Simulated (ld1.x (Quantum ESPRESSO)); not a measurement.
# Pseudopotential generation for Mg: PAW, LDA (PZ)

Task: generate the file, and judge it by its errors in other configurations, its logarithmic derivatives, its ghosts and its cutoff.

The numbers are computed with ld1.x (Quantum ESPRESSO) 7.5 (LDA (PZ), non-relativistic, spin-unpolarised reference atom).

### Step 1. The design

Typed settings, in words:

```json
{
 "element": "magnesium (Mg, Z = 12)",
 "type": "PAW",
 "frozen core": "[He]",
 "valence charge": "10",
 "reference configuration": "2s2 2p6 3s1.5 3p0 (charge +0.5)",
 "partial waves": "2s (bound): rcut 0.95, rcutus 1.30 bohr; 3s (bound): rcut 0.95, rcutus 1.30 bohr; 2p (bound): rcut 1.00, rcutus 1.20 bohr; 3p (bound, empty): rcut 1.00, rcutus 1.20 bohr",
 "local potential": "all-electron potential smoothed inside 0.95 bohr (lloc = -2)",
 "core correction": "Bessel-smoothed model core inside 0.98 bohr",
 "augmentation charge": "PSQ, radius 1.05 bohr"
}
```

The nodes and maxima of the atom's own shells, from an earlier all-electron run, set the scale for the radii.

All-electron outer shells of the reference configuration (LDA (PZ), non-relativistic, ld1.x):

| shell | level (eV) | outermost node (bohr) | outermost maximum (bohr) |
| --- | --- | --- | --- |
| 1s | -1255.32 | – | 0.09 |
| 2s | -83.27 | 0.18 | 0.55 |
| 2p | -51.03 | – | 0.48 |
| 3s | -8.02 | 0.90 | 2.44 |
| 3p | -4.12 | 0.95 | 3.13 |
| 3d | -0.78 | – | 6.07 |

### Step 2. Generating the potential

Mg.in reads:

```
 &input
   title='Mg', zed=12., rel=0, dft='PZ', iswitch=3,
   config='[Ne] 3s1.5 3p0',
   nld=2, rlderiv=1.40, eminld=-8.0, emaxld=5.0, deld=0.04
 /
 &inputp
   pseudotype=3, lpaw=.true., tm=.true., lloc=-2, rcloc=0.95,
   nlcc=.true., new_core_ps=.true., rcore=0.98,
   which_augfun='PSQ', rmatch_augfun=1.05,
   file_pseudopw='Mg.UPF', file_wfcaegen='ae.wfc', file_wfcncgen='nc.wfc', file_beta='beta', file_chi='chi', file_wfcusgen='us.wfc'
 /
4
2S  1  0   2.00   0.00  0.95  1.30  0.0
3S  2  0   1.50   0.00  0.95  1.30  0.0
2P  2  1   6.00   0.00  1.00  1.20  0.0
3P  3  1   0.00   0.00  1.00  1.20  0.0
 &test
   configts(1)='2s2 2p6 3s1.5 3p0'
 /
```

The run is started by

```console
$ ld1.x < Mg.in > Mg.out
```

What the program wrote to Mg.out (without the banner and most projector matrices):

```text
     Program LD1 v.7.5
     --------------------------- All-electron run ----------------------------

     Mg

     atomic number is 12.00
     dft =PZ   lsd =0 sic =0 latt =0  beta=0.20 tr2=1.0E-14
     Exchange-correlation= PZ
                           (   1   1   0   0   0   0   0)
     mesh =1129 r(mesh) = 100.99726 a.u. xmin = -7.00 dx = 0.01250
     1 Ry =  13.60569312 eV

     n l     nl                  e(Ry)          e(Ha)          e(eV)
     1 0     1S 1( 2.00)       -92.2646       -46.1323     -1255.3232
     2 0     2S 1( 2.00)        -6.1202        -3.0601       -83.2697
     2 1     2P 1( 6.00)        -3.7504        -1.8752       -51.0264
     3 0     3S 1( 1.50)        -0.5894        -0.2947        -8.0196
     3 1     3P 1( 0.00)        -0.3029        -0.1515        -4.1217

     final scf error:  5.6E-15 reached in  28 iterations

     Etot =    -398.031151 Ry,    -199.015575 Ha,   -5415.489692 eV

     Ekin =     396.865471 Ry,     198.432736 Ha,    5399.629812 eV
     Encl =    -951.910254 Ry,    -475.955127 Ha,  -12951.398801 eV
     Eh   =     187.723340 Ry,      93.861670 Ha,    2554.106161 eV
     Exc  =     -30.709708 Ry,     -15.354854 Ha,    -417.826864 eV

     normalization and overlap integrals

     s(1S/1S) =  1.000000  <r> =   0.1314  <r2> =    0.0233  r(max) =   0.0854
     s(2S/2S) =  1.000000  <r> =   0.7022  <r2> =    0.5943  r(max) =   0.5502
     s(2P/2P) =  1.000000  <r> =   0.6903  <r2> =    0.6130  r(max) =   0.4796
     s(3S/3S) =  1.000000  <r> =   2.9396  <r2> =   10.0431  r(max) =   2.4354
     s(3P/3P) =  1.000000  <r> =   3.8389  <r2> =   17.3088  r(max) =   3.1271

     ------------------------ End of All-electron run ------------------------

     --------------------- Generating PAW atomic setup --------------------

      Generating local potential from pseudized AE potential:
      Matching radius rcloc =   0.9500
      Enforcing V''(0)=0 (lloc=-2)

      Local pseudo, rcloc= 0.942 Estimated cut-off energy=    34.62 Ry

      Computing core charge for nlcc:

       r > 0.99 : true rho core
      Core charge pseudized with two Bessel functions
      Integrated core pseudo-charge :   0.00
      Wfc-us  2S rcutus= 1.304  Estimated cut-off energy=    31.44 Ry
      Wfc-us  3S rcutus= 1.304  Estimated cut-off energy=    66.28 Ry
      Wfc-us  2P rcutus= 1.209  Estimated cut-off energy=    56.10 Ry
      Wfc-us  3P rcutus= 1.209  Estimated cut-off energy=   106.92 Ry

     Required augmentation: PSQ   radius:    1.050000

     Q pseudized with Bessel functions
     Expected ecutrho=     261.2193 due to l1=  1   l2=  1

     Estimated PAW energy = -139.200987 Ryd

     The PAW screened D coefficients
    -2.28604     0.33562     0.00000     0.00000
     0.33562    -0.17522     0.00000     0.00000
     0.00000     0.00000    -4.07505    -0.74331
     0.00000     0.00000    -0.74331    -0.44565

     The PAW descreened D coefficients (US)
    -0.44590    -0.85912     0.00000     0.00000
    -0.85912    -1.30853     0.00000     0.00000
     0.00000     0.00000     0.63223    -0.48774
     0.00000     0.00000    -0.48774    -0.65416

     ------------------- End of pseudopotential generation -------------------

     [... the all-electron block is printed once more ...]


     Computing logarithmic derivative in   1.39635
     Computing logarithmic derivative in   1.39635
     Computing the partial wave expansion
     R is outside the sphere for l=    0 j= 0.00
     R is outside the sphere for l=    0 j= 0.00
     R is outside the sphere for l=    1 j= 0.00
     R is outside the sphere for l=    1 j= 0.00

     ---------------------- Testing the pseudopotential ----------------------

     Mg

     atomic number is 12.00   valence charge is 10.00
     dft = SLA  PZ   NOGX NOGC   lsd =0 sic =0 latt =0  beta=0.20 tr2=1.0E-14
     mesh =1129 r(mesh) = 100.99726 xmin = -7.00 dx = 0.01250

     n l     nl             e AE (Ry)        e PS (Ry)    De AE-PS (Ry)
     1 0     2S   1( 2.00)       -6.12021       -6.12021       -0.00000
     2 1     2P   1( 6.00)       -3.75037       -3.75037       -0.00000
     2 0     3S   1( 1.50)       -0.58943       -0.58943       -0.00000
     3 1     3P   1( 0.00)       -0.30294       -0.30294       -0.00000

     eps = 3.6E-17  iter =  3

     Etot =    -398.031151 Ry,    -199.015575 Ha,   -5415.489692 eV
     Etotps =  -139.200986 Ry,     -69.600493 Ha,   -1893.925900 eV

     Ekin =     130.343840 Ry,      65.171920 Ha,    1773.418284 eV
     Encl =    -334.364649 Ry,    -167.182324 Ha,   -4549.262805 eV
     Ehrt =      95.529531 Ry,      47.764766 Ha,    1299.745489 eV
     Ecxc =     -30.709708 Ry,     -15.354854 Ha,    -417.826868 eV
     (Ecc =      -0.000017 Ry,      -0.000008 Ha,      -0.000229 eV)

     ---------------------- End of pseudopotential test ----------------------
```

Wall time 2.4 s (1 thread, shared host). This counts the later configuration tests of the new file too.

All-electron and pseudo partial waves u(r) = r·R(r), from the program's wave files:

| r (bohr) | 3p AE | 3p PS |
| --- | --- | --- |
| 0.065 | -0.0301 | -0.0121 |
| 0.130 | -0.0842 | -0.0462 |
| 0.195 | -0.1343 | -0.0965 |
| 0.260 | -0.1710 | -0.1546 |
| 0.325 | -0.1926 | -0.2109 |
| 0.390 | -0.2004 | -0.2562 |
| 0.455 | -0.1968 | -0.2840 |
| 0.520 | -0.1842 | -0.2905 |
| 0.585 | -0.1649 | -0.2756 |
| 0.650 | -0.1407 | -0.2424 |
| 0.715 | -0.1130 | -0.1964 |
| 0.780 | -0.0829 | -0.1436 |
| 0.845 | -0.0515 | -0.0900 |
| 0.910 | -0.0192 | -0.0399 |
| 0.975 | 0.0133 | 0.0045 |
| 1.040 | 0.0457 | 0.0431 |
| 1.105 | 0.0777 | 0.0773 |
| 1.170 | 0.1089 | 0.1089 |
| 1.235 | 0.1393 | 0.1393 |
| 1.300 | 0.1686 | 0.1686 |
| 1.365 | 0.1969 | 0.1969 |
| 1.430 | 0.2240 | 0.2240 |
| 1.495 | 0.2499 | 0.2499 |
| 1.560 | 0.2746 | 0.2746 |
| 1.625 | 0.2980 | 0.2980 |
| 1.690 | 0.3202 | 0.3202 |

(Part 1 of 2 ends here.)
